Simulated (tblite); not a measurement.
# C8H16P: the cost of one run

Programs: tblite 0.8.0 and PySCF 2.14.0, with density-fitted response routines of our own. Each step states its level of theory. These are calculated values for one molecule in the gas phase, unless marked as measured. Atoms are numbered from 0 throughout.

## Step 1: The starting structure

25 atoms, charge 1, multiplicity 1; geometry from: force field or distance geometry start.

Bonds of the start (Å): C0–C1 1.52, C1–C2 1.49, C1–C3 1.53, C1–P4 1.78, P4–C5 1.80, C5–C6 1.48, C6–C7 1.28, C7–C8 1.47, C8–P4 1.82, C0–H9 1.13, C0–H10 1.08, C0–H11 1.12, C2–H12 1.12, C2–H13 1.11, C2–H14 1.12, C3–H15 1.12, C3–H16 1.11, C3–H17 1.12, P4–H18 1.38, C5–H19 1.10, C5–H20 1.11, C6–H21 1.13, C7–H22 1.13, C8–H23 1.11, C8–H24 1.11.

## Step 2: Geometry optimisation with GFN2-xTB

The job: settings as JSON, then the geometry in Å.

```
{"job": {"kind": "relax", "xc": "GFN2-xTB", "basis": "xTB"}, "charge": 1, "multiplicity": 1}
C     -0.806700     1.078900     0.893100
C     -1.069300    -0.190400     0.107800
C     -2.323900     0.015100    -0.662000
C     -1.288400    -1.359400     1.063000
P      0.370100    -0.524600    -0.880800
C      1.694500    -1.097300     0.194200
C      2.421900     0.165000     0.439300
C      2.207500     1.154400    -0.343800
C      1.253500     0.960200    -1.442000
H     -1.544800     1.138300     1.740100
H      0.219800     1.075000     1.235000
H     -0.994100     1.936600     0.194400
H     -2.618900    -0.898900    -1.231000
H     -2.211300     0.894100    -1.325500
H     -3.174800     0.183400     0.048900
H     -0.835100    -1.103900     2.057800
H     -2.380700    -1.429800     1.237200
H     -0.862700    -2.313300     0.649900
H      0.157400    -1.318100    -1.990000
H      2.312600    -1.902600    -0.233600
H      1.221600    -1.386700     1.160900
H      3.137800     0.235300     1.305400
H      2.726100     2.148400    -0.203800
H      0.540100     1.782700    -1.631300
H      1.837000     0.781800    -2.374100
```

On the command line:

```bash
$ OMP_NUM_THREADS=1 python probes_run.py task.json out
```

One launch serves the whole session: the jobs run in the order shown.

Q: Estimate the wall time and peak memory of this first job on 1 thread of Intel Xeon Platinum 8259CL at 2.50GHz, shared host.

About 2.1 s, with a peak of 0.18 GiB.
